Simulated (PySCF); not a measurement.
**C₈H₆N₂: runs on many settings**

Aim: see how C₈H₆N₂ (`C=Nc1cccc(C#N)c1`) answers to the choice of functional, basis, grid and SCF options.

The runs use PySCF 2.14.0, with density-fitted response routines of our own; the level of theory stands in each step. All values are computed, except where a source is named. Atoms count from 0, in the outputs and in this text.

### Step 1. The molecule as given

16 atoms, charge 0, multiplicity 1; geometry from: GFN2-xTB.

Bonds of the start (Å): C0–N1 1.25, N1–C2 1.38, C2–C3 1.40, C3–C4 1.38, C4–C5 1.38, C5–C6 1.40, C6–C7 1.41, C7–N8 1.15, C6–C9 1.39, C9–C2 1.39, C0–H10 1.08, C0–H11 1.09, C3–H12 1.08, C4–H13 1.08, C5–H14 1.08, C9–H15 1.08.

### Step 2. TDDFT and polarisability: CAM-B3LYP/def2-SVPD

Job settings and geometry (Å):

```
{"job": {"kind": "uv", "xc": "CAM-B3LYP", "basis": "def2-SVPD", "nstates": 1, "ntriplets": 5, "tda": false, "scf": {"guess": "atom"}}, "charge": 0, "multiplicity": 1}
C      2.899005    -1.004925     0.143324
N      1.795861    -1.017100     0.737475
C      0.684724    -0.306835     0.326422
C      0.740891     1.064980     0.064937
C     -0.410914     1.766724    -0.242905
C     -1.629453     1.118852    -0.314621
C     -1.690531    -0.252693    -0.056868
C     -2.933590    -0.924200    -0.132966
N     -3.943792    -1.461351    -0.201177
C     -0.543282    -0.963209     0.277607
H      3.719703    -1.554962     0.581009
H      3.089382    -0.493643    -0.804751
H      1.692351     1.573017     0.130232
H     -0.355399     2.827513    -0.437790
H     -2.530833     1.659196    -0.560737
H     -0.591722    -2.022418     0.479399
```

With the program's defaults for keys left out, this is: TDDFT CAM-B3LYP/def2-SVPD, vertical, gas phase, core orbitals frozen in the response.

Command:

```sh
$ OMP_NUM_THREADS=1 python probes_run.py task.json out
```

One launch serves the whole session: the jobs run in the order shown.

The program printed:

```text
final grid: 143880 points
cycle   1  E = -417.1463321922  dE =  3.815e+00  |g| = 1.014e+00  |ddm| = 2.077e+01
cycle   2  E = -417.1045124675  dE =  4.182e-02  |g| = 1.166e+00  |ddm| = 1.012e+01
cycle   3  E = -417.3907498600  dE = -2.862e-01  |g| = 2.918e-01  |ddm| = 4.007e+00
cycle   4  E = -417.4094636730  dE = -1.871e-02  |g| = 6.978e-02  |ddm| = 8.933e-01
cycle   5  E = -417.4104161687  dE = -9.525e-04  |g| = 3.188e-02  |ddm| = 3.445e-01
cycle   6  E = -417.4106262248  dE = -2.101e-04  |g| = 8.027e-03  |ddm| = 8.182e-02
cycle   7  E = -417.4106397538  dE = -1.353e-05  |g| = 2.459e-03  |ddm| = 3.525e-02
cycle   8  E = -417.4106413074  dE = -1.554e-06  |g| = 7.871e-04  |ddm| = 8.043e-03
cycle   9  E = -417.4106414790  dE = -1.716e-07  |g| = 2.678e-04  |ddm| = 4.590e-03
cycle  10  E = -417.4106415015  dE = -2.248e-08  |g| = 7.821e-05  |ddm| = 1.321e-03
cycle  11  E = -417.4106415040  dE = -2.478e-09  |g| = 3.141e-05  |ddm| = 3.909e-04
cycle  12  E = -417.4106415043  dE = -3.502e-10  |g| = 7.463e-06  |ddm| = 1.647e-04
converged SCF energy = -417.4106415043

Static polarisability (au): isotropic 106.534, principal 61.078 104.769 153.756

Singlet excitations
state   eV       nm        f      main configurations
  1   4.2836    289.4   0.05694   H->L 0.44, H->L+1 0.28, H-2->L 0.09

Triplet excitations (Tamm-Dancoff, eV): 3.3763 3.9380 4.1349 4.4962 4.8670
```

Wall time 62 s (1 thread of Arm Neoverse V1, shared host); peak memory 1.3 GiB.

Frontier orbitals and where they lie:

```tsv
orbital	eV	atoms
HOMO−3	-11.16	N8 46 %, C7 35 %, C6 6 %
HOMO−2	-10.11	N1 36 %, C0 15 %, C2 12 %
HOMO−1	-9.14	C9 18 %, C6 17 %, C3 16 %
HOMO	-8.39	N1 26 %, C5 16 %, C2 14 %
LUMO	-0.66	C0 14 %, C3 14 %, C5 13 %
LUMO+1	-0.42	C9 19 %, C0 11 %, C6 10 %
LUMO+2	0.87	N1 17 %, C0 15 %, C4 13 %
```

With each of the 1 states as a Gaussian band of 0.4 eV half-width at 1/e, the curve within the window shown has maxima at 289 nm (ε 2,300) L/(mol cm). Beyond the last state computed it falls off for lack of states. The curve at chosen wavelengths:

```json
{"nm": "270", "ε (L/mol/cm)": "1314"}
{"nm": "273", "ε (L/mol/cm)": "1561"}
{"nm": "275", "ε (L/mol/cm)": "1719"}
{"nm": "278", "ε (L/mol/cm)": "1931"}
{"nm": "281", "ε (L/mol/cm)": "2104"}
{"nm": "283", "ε (L/mol/cm)": "2192"}
{"nm": "286", "ε (L/mol/cm)": "2278"}
{"nm": "288", "ε (L/mol/cm)": "2303"}
{"nm": "291", "ε (L/mol/cm)": "2292"}
{"nm": "294", "ε (L/mol/cm)": "2229"}
{"nm": "296", "ε (L/mol/cm)": "2161"}
{"nm": "299", "ε (L/mol/cm)": "2026"}
{"nm": "302", "ε (L/mol/cm)": "1862"}
{"nm": "304", "ε (L/mol/cm)": "1742"}
{"nm": "307", "ε (L/mol/cm)": "1553"}
{"nm": "310", "ε (L/mol/cm)": "1361"}
{"nm": "312", "ε (L/mol/cm)": "1235"}
{"nm": "315", "ε (L/mol/cm)": "1055"}
{"nm": "318", "ε (L/mol/cm)": "888"}
{"nm": "320", "ε (L/mol/cm)": "785"}
{"nm": "323", "ε (L/mol/cm)": "647"}
{"nm": "325", "ε (L/mol/cm)": "564"}
{"nm": "328", "ε (L/mol/cm)": "456"}
{"nm": "331", "ε (L/mol/cm)": "364"}
{"nm": "333", "ε (L/mol/cm)": "312"}
{"nm": "336", "ε (L/mol/cm)": "245"}
```

Leading natural transition orbitals of singlet state 1: the hole lies on N1 53 %; C2, C3 about 7 % each; H11 8 %; the particle on C0 31 %; N1 28 %; H10, H11 about 9 % each.

Further results of this job:

```tsv
property	computed
dipole moment (D)	5.78
polarisability (Å³)	15.79
HOMO–LUMO gap (eV)	7.74
−ε(HOMO) (eV)	8.39
```

Orbitals, density, ELF and potential are computed afterwards from the orbital file.

Frontier orbitals at CAM-B3LYP/def2-SVPD, with the share of their density that lies nearest to each atom:

```tsv
orbital	energy (eV)	lies on
HOMO	-8.39	N1 26 %; C2, C5 about 16 % each; C3, C9 about 9 % each
LUMO	-0.66	C0, C3, C5 about 13 % each; C2, C6 about 10 % each; N1 10 %
```

ELF in a plane through or near 14 of the atoms.

Ten even steps from '0' (0.00) to '9' (1.00):
```
0000000000000000000000000000
0000000000000000000000000000
0000000000000002100000000000
0000000000000199930000000000
0000000001200299950000000000
0000000017960199920010000000
0000000029995443523898100000
0000000007993552858999400000
0000001100251254683995000000
0000013541168700597200000000
0002687267736555424433210000
0007999387565834839667431000
0007999667711555447268774100
0001784025501999315782797200
0000000001102999203468987200
0000000000000898001357875000
0000000000000000000012320000
0000000000000000000000000000
0000000000000000000000000000
0000000000000000000000000000
```
The map spans 13.1 Å across and 10.8 Å up, centred on the molecule. Atoms in the plane (x, y in Å): C0 (-3.0, -0.6), C2 (-0.7, -0.2), C3 (-0.6, 1.1), C4 (0.7, 1.7), C5 (1.8, 0.9), C6 (1.6, -0.5), C7 (2.8, -1.3), N8 (3.7, -2.0), C9 (0.4, -1.1), H10 (-3.9, -1.1), H12 (-1.5, 1.8), H13 (0.8, 2.8), H14 (2.8, 1.3), H15 (0.3, -2.1).

On the surface of density 0.002 e/bohr³ the electrostatic potential runs from -1.84 V near N8 to 1.31 V near H12.

### Step 3. Shielding tensors: PBE0/pcseg-1

Same as in step 2 but for these lines:

```diff
@@ -1,2 +1,2 @@
-{"job": {"kind": "uv", "xc": "CAM-B3LYP", "basis": "def2-SVPD", "nstates": 1, "ntriplets": 5, "tda": false, "scf": {"guess": "atom"}}, "charge": 0, "multiplicity": 1}
+{"job": {"kind": "nmr", "xc": "PBE0", "basis": "pcseg-1", "pop": true, "scf": {"guess": "random", "max_cycle": 91}}, "charge": 0, "multiplicity": 1}
 C      2.899005    -1.004925     0.143324
```

With the program's defaults for keys left out, this is: GIAO PBE0/pcseg-1 NMR shielding, non-relativistic, gas phase.

The program printed:

```text
start from random orthonormal orbitals
final grid: 143880 points
cycle   1  E = -357.0073303798  dE = -2.436e+02  |g| = 1.009e+01  |ddm| = 1.215e+03
cycle   2  E = -294.9600624062  dE =  6.205e+01  |g| = 1.210e+01  |ddm| = 6.993e+01
cycle   3  E = -386.4693759102  dE = -9.151e+01  |g| = 7.916e+00  |ddm| = 1.737e+02
cycle   4  E = -394.7440355525  dE = -8.275e+00  |g| = 7.221e+00  |ddm| = 1.656e+02
cycle   5  E = -412.8108306421  dE = -1.807e+01  |g| = 3.720e+00  |ddm| = 2.298e+01
cycle   6  E = -413.9571132716  dE = -1.146e+00  |g| = 2.963e+00  |ddm| = 7.451e+00
cycle   7  E = -417.0468618129  dE = -3.090e+00  |g| = 9.621e-01  |ddm| = 4.452e+00
cycle   8  E = -417.2505746177  dE = -2.037e-01  |g| = 5.908e-01  |ddm| = 1.862e+00
cycle   9  E = -417.3353824470  dE = -8.481e-02  |g| = 1.636e-01  |ddm| = 7.033e-01
cycle  10  E = -417.3401708797  dE = -4.788e-03  |g| = 1.034e-01  |ddm| = 2.684e-01
cycle  11  E = -417.3424364161  dE = -2.266e-03  |g| = 3.111e-02  |ddm| = 1.256e-01
cycle  12  E = -417.3426659202  dE = -2.295e-04  |g| = 1.127e-02  |ddm| = 4.295e-02
cycle  13  E = -417.3426957767  dE = -2.986e-05  |g| = 4.573e-03  |ddm| = 1.406e-02
cycle  14  E = -417.3427001284  dE = -4.352e-06  |g| = 1.607e-03  |ddm| = 5.736e-03
cycle  15  E = -417.3427007323  dE = -6.039e-07  |g| = 6.923e-04  |ddm| = 2.316e-03
cycle  16  E = -417.3427008547  dE = -1.224e-07  |g| = 8.704e-05  |ddm| = 7.068e-04
cycle  17  E = -417.3427008568  dE = -2.026e-09  |g| = 4.843e-05  |ddm| = 1.845e-04
cycle  18  E = -417.3427008574  dE = -5.955e-10  |g| = 1.310e-05  |ddm| = 6.565e-05
converged SCF energy = -417.3427008574

GIAO shielding tensors (ppm)
atom      isotropic    diamagn.    paramagn.     s11        s22        s33       span
  0 C       42.107     256.061    -213.953    -36.622     21.845    141.099    177.720
  1 N     -120.793     329.387    -450.180   -444.449   -143.277    225.348    669.797
  2 C       37.923     255.961    -218.038    -44.109      9.703    148.176    192.285
  3 C       72.841     253.328    -180.487    -15.187     59.110    174.601    189.788
  4 C       61.016     254.581    -193.565    -43.446     42.553    183.942    227.387
  5 C       61.792     249.275    -187.483    -43.483     45.620    183.238    226.721
  6 C       75.036     258.978    -183.942    -25.019     74.441    175.686    200.705
  7 C       77.806     259.043    -181.237    -37.310    -22.314    293.042    330.353
  8 N      -23.539     337.739    -361.278   -165.499   -147.159    242.040    407.539
  9 C       63.495     247.442    -183.947    -28.471     43.699    175.257    203.728
 10 H       24.288      27.859      -3.571     22.673     24.623     25.569      2.896
 11 H       24.113      31.499      -7.387     21.119     24.149     27.069      5.949
 12 H       24.971      32.153      -7.182     21.366     25.414     28.133      6.767
 13 H       24.232      29.755      -5.522     20.979     24.680     27.038      6.059
 14 H       24.166      29.900      -5.733     20.846     23.709     27.944      7.098
 15 H       24.157      31.449      -7.291     20.505     23.158     28.810      8.305
```

Run time: 37 s. Hardware: 1 thread of Arm Neoverse V1, shared host; peak memory 1.1 GiB.

Despite a poor start guess, the SCF converged in 18 cycles.

The references, computed at this level on geometries of the same kind, shield at (ppm): 1H TMS 31.87, 13C TMS 197.0, 15N NH3 270.9. Their shielding less the atom's gives the shift. The references are single molecules in the gas phase, so shifts against H2O, NH3, PH3, H3PO4 or CFCl3 are not on the usual liquid scales and can be off by tens of ppm.

```tsv
atoms	environment	σ (ppm)	δ (ppm)
C2	aromatic carbon bearing nitrogen	37.9	159.0
C0	C=N carbon	42.1	154.9
C4	aromatic CH	61.0	135.9
C5	aromatic CH	61.8	135.2
C9	aromatic CH	63.5	133.5
C3	aromatic CH	72.8	124.1
C6	substituted aromatic carbon	75.0	121.9
C7	nitrile carbon	77.8	119.2
H11	hydrogen on a C=N carbon	24.11	7.76
H15	hydrogen on an aromatic CH	24.16	7.72
H14	hydrogen on an aromatic CH	24.17	7.71
H13	hydrogen on an aromatic CH	24.23	7.64
H10	hydrogen on a C=N carbon	24.29	7.58
H12	hydrogen on an aromatic CH	24.97	6.90
N1	imine nitrogen	-120.8	391.7
N8	nitrile nitrogen	-23.5	294.5
```

The run also stored atomic charges by several schemes (e):

```tsv
atoms	Mulliken	IAO	Hirshfeld	ESP fit
C0	0.02	-0.10	0.03	0.21
N1	-0.42	-0.23	-0.13	-0.58
C2	0.05	0.11	0.05	0.59
C3	-0.01	-0.17	-0.05	-0.31
C4	-0.07	-0.14	-0.04	-0.15
C5	0.05	-0.14	-0.04	-0.20
C6	-0.31	-0.04	0.01	0.00
C7	0.14	0.14	0.08	0.39
N8	-0.20	-0.24	-0.22	-0.46
C9	0.12	-0.14	-0.04	-0.39
```

Mayer bond orders: C0–N1 1.95, N1–C2 1.03, C2–C3 1.35, C3–C4 1.43, C4–C5 1.45, C5–C6 1.35, C6–C7 1.06, C7–N8 3.03, C6–C9 1.36, C9–C2 1.38.

Ring of atoms C2, C3, C4, C5, C6, C9: NICS(0) -8.7, NICS(1) -10.6, NICS(1)zz -26.4 ppm (means of both faces).

### Step 4. Spin-spin couplings: PBE0/pcSseg-1

Same as in step 3 but for these lines:

```diff
@@ -1,2 +1,2 @@
-{"job": {"kind": "nmr", "xc": "PBE0", "basis": "pcseg-1", "pop": true, "scf": {"guess": "random", "max_cycle": 91}}, "charge": 0, "multiplicity": 1}
+{"job": {"kind": "j", "xc": "PBE0", "basis": "pcSseg-1", "grid": 3, "scf": {"level_shift": 0.1}}, "charge": 0, "multiplicity": 1}
 C      2.899005    -1.004925     0.143324
```

Level: PBE0/pcSseg-1 indirect spin-spin coupling, non-relativistic, gas phase.

The program printed:

```text
final grid: 199600 points
cycle   1  E = -417.3078700594  dE =  1.904e+00  |g| = 5.143e-01  |ddm| = 4.142e+00
cycle   2  E = -417.2299074543  dE =  7.796e-02  |g| = 8.436e-01  |ddm| = 1.298e+00
cycle   3  E = -417.3742659800  dE = -1.444e-01  |g| = 1.253e-01  |ddm| = 6.128e-01
cycle   4  E = -417.3776518166  dE = -3.386e-03  |g| = 4.934e-02  |ddm| = 1.558e-01
cycle   5  E = -417.3781866280  dE = -5.348e-04  |g| = 1.134e-02  |ddm| = 4.775e-02
cycle   6  E = -417.3782056715  dE = -1.904e-05  |g| = 6.493e-03  |ddm| = 1.358e-02
cycle   7  E = -417.3782141244  dE = -8.453e-06  |g| = 2.182e-03  |ddm| = 5.637e-03
cycle   8  E = -417.3782151489  dE = -1.025e-06  |g| = 5.667e-04  |ddm| = 1.896e-03
cycle   9  E = -417.3782152226  dE = -7.373e-08  |g| = 1.464e-04  |ddm| = 5.696e-04
cycle  10  E = -417.3782152285  dE = -5.880e-09  |g| = 2.316e-05  |ddm| = 1.819e-04
cycle  11  E = -417.3782152288  dE = -2.917e-10  |g| = 9.123e-06  |ddm| = 5.216e-05
level shift removed, Fock matrix diagonalised once more
converged SCF energy = -417.3782152288

Indirect spin-spin couplings (Hz)
  i      j    bonds     total        FC       PSO       DSO        SD
  0 C   10 H    1    178.033   177.497    -0.136     0.673         -
  0 C   11 H    1    155.973   155.460    -0.229     0.742         -
  0 C   12 H    4     -1.417    -1.403    -0.191     0.177         -
  0 C   13 H    5      0.707     0.759     0.163    -0.214         -
  0 C   14 H    6     -1.277    -1.216     0.203    -0.264         -
  0 C   15 H    4     -1.370    -1.434     0.296    -0.232         -
  1 N   10 H    2     -7.207    -8.784     1.376     0.201         -
  1 N   11 H    2      5.294     3.743     1.301     0.250         -
  1 N   12 H    3     -0.872    -0.859     0.007    -0.020         -
  1 N   14 H    5      0.173     0.119    -0.074     0.128         -
  1 N   15 H    3     -1.349    -1.378     0.109    -0.080         -
  2 C   10 H    3     15.061    15.227     0.366    -0.531         -
  2 C   11 H    3      9.513     9.628    -0.183     0.069         -
  2 C   12 H    2     -4.318    -3.123    -1.054    -0.141         -
  2 C   13 H    3      7.474     7.628     0.260    -0.414         -
  2 C   14 H    4     -2.606    -2.564     0.315    -0.357         -
  2 C   15 H    2     -5.103    -3.964    -0.992    -0.147         -
  3 C   10 H    4     -2.229    -2.205     0.279    -0.303         -
  3 C   11 H    4     -1.196    -1.228    -0.176     0.208         -
  3 C   12 H    1    159.573   158.293     0.285     0.995         -
  3 C   13 H    2     -2.746    -1.507    -0.936    -0.304         -
  3 C   14 H    3      7.398     7.570     0.304    -0.477         -
  3 C   15 H    3      5.094     5.182     0.385    -0.473         -
  4 C   10 H    5      0.512     0.568     0.218    -0.275         -
  4 C   11 H    5      0.212     0.236     0.055    -0.079         -
  4 C   12 H    2     -3.599    -2.357    -0.940    -0.303         -
  4 C   13 H    1    158.800   157.569     0.340     0.891         -
  4 C   14 H    2     -3.299    -2.049    -0.922    -0.328         -
  4 C   15 H    4     -2.076    -2.023     0.369    -0.422         -
  5 C   10 H    6     -0.725    -0.644     0.167    -0.248         -
  5 C   11 H    6     -0.300    -0.237     0.065    -0.129         -
  5 C   12 H    3      7.253     7.432     0.295    -0.474         -
  5 C   13 H    2     -2.782    -1.510    -0.955    -0.317         -
  5 C   14 H    1    162.669   161.476     0.254     0.939         -
  5 C   15 H    3      5.710     5.921     0.263    -0.474         -
  6 C   10 H    5      0.618     0.670     0.187    -0.239         -
  6 C   12 H    4     -2.320    -2.285     0.334    -0.369         -
  6 C   13 H    3      8.331     8.512     0.255    -0.437         -
  6 C   14 H    2     -3.176    -2.081    -0.889    -0.205         -
  6 C   15 H    2     -3.996    -2.878    -0.923    -0.194         -
  7 C   10 H    6     -0.198    -0.180     0.130    -0.148         -
  7 C   11 H    6     -0.173    -0.163     0.101    -0.110         -
  7 C   12 H    5      0.969     0.984     0.264    -0.279         -
  7 C   13 H    4      0.400     0.402     0.255    -0.257         -
  7 C   14 H    3      4.923     4.805    -0.086     0.203         -
  7 C   15 H    3      5.346     5.226    -0.096     0.216         -
  8 N   12 H    6      0.323     0.305    -0.094     0.112         -
  8 N   13 H    5     -0.249    -0.241    -0.117     0.109         -
  8 N   14 H    4      0.451     0.335     0.061     0.055         -
  8 N   15 H    4      0.456     0.350     0.054     0.052         -
  9 C   10 H    4     -2.073    -2.071     0.294    -0.296         -
  9 C   11 H    4     -1.431    -1.464     0.211    -0.179         -
  9 C   12 H    3      4.744     4.833     0.382    -0.471         -
  9 C   13 H    4     -2.993    -2.897     0.319    -0.415         -
  9 C   14 H    3      5.544     5.752     0.265    -0.473         -
  9 C   15 H    1    164.824   163.702     0.094     1.028         -
 10 H   11 H    2     11.701    11.949     3.133    -3.382         -
 10 H   12 H    5      0.194     0.330     0.632    -0.768         -
 10 H   13 H    6     -0.313    -0.150     0.801    -0.964         -
 10 H   15 H    5      0.394     0.509     0.624    -0.739         -
 11 H   12 H    5      0.261     0.026    -1.190     1.425         -
 12 H   13 H    3      6.486     6.687     0.098    -0.299         -
 12 H   15 H    4      0.851     1.152     1.609    -1.909         -
 13 H   14 H    3      6.363     6.570     0.166    -0.372         -
 13 H   15 H    5      0.552     0.860     1.525    -1.833         -
 14 H   15 H    4      0.445     0.753     1.566    -1.874         -
```

Wall time 36 s (1 thread of Arm Neoverse V1, shared host); peak memory 1.2 GiB.

The basis is not made for couplings: without tight functions at the nuclei these values are rough.

Beyond four bonds or across contacts, the largest of 1 Hz or more: C0–H14 -1.3 Hz.

Couplings of 1 Hz or more over one to four bonds, nine at most for each number (isotopes 13C, 1H, 15N):

```tsv
pair	bonds	J (Hz)	Fermi contact (Hz)	dihedral (°)
C0–H10	1	178.0	177.5	–
C9–H15	1	164.8	163.7	–
C5–H14	1	162.7	161.5	–
C3–H12	1	159.6	158.3	–
C4–H13	1	158.8	157.6	–
C0–H11	1	156.0	155.5	–
H10–H11	2	11.7	11.9	–
N1–H10	2	-7.2	-8.8	–
N1–H11	2	5.3	3.7	–
C2–H15	2	-5.1	-4.0	–
C2–H12	2	-4.3	-3.1	–
C6–H15	2	-4.0	-2.9	–
C4–H12	2	-3.6	-2.4	–
C4–H14	2	-3.3	-2.0	–
C6–H14	2	-3.2	-2.1	–
C2–H10	3	15.1	15.2	177
C2–H11	3	9.5	9.6	-5
C6–H13	3	8.3	8.5	-180
C2–H13	3	7.5	7.6	180
C3–H14	3	7.4	7.6	-180
C5–H12	3	7.3	7.4	-179
H12–H13	3	6.5	6.7	1
H13–H14	3	6.4	6.6	0
C5–H15	3	5.7	5.9	180
C9–H13	4	-3.0	-2.9	–
C2–H14	4	-2.6	-2.6	–
C6–H12	4	-2.3	-2.3	–
C3–H10	4	-2.2	-2.2	–
C4–H15	4	-2.1	-2.0	–
C9–H10	4	-2.1	-2.1	–
C9–H11	4	-1.4	-1.5	–
C0–H12	4	-1.4	-1.4	–
C0–H15	4	-1.4	-1.4	–
```

The spin-dipole term was not solved, so all couplings lack that part.

The response was solved for the nuclei of H alone, so couplings that need other nuclei can be missing.

Quadrupole couplings from the field gradients of the same density:

```tsv
atom	isotope	eQq/h (MHz)	η
N1	14N	-5.364	0.38
N8	14N	-4.654	0.08
```

Joined with the shifts from before (PBE0/pcseg-1, unscaled), the couplings predict the line list below for 300 MHz.

1H NMR δ 7.76 (d, J = 11.7 Hz, 1H), 7.72 (s, 1H), 7.71 (m, 1H), 7.64 (m, 1H), 7.58 (d, J = 11.7 Hz, 1H), 6.90 (m, 1H).

[end of part 1 of 2]
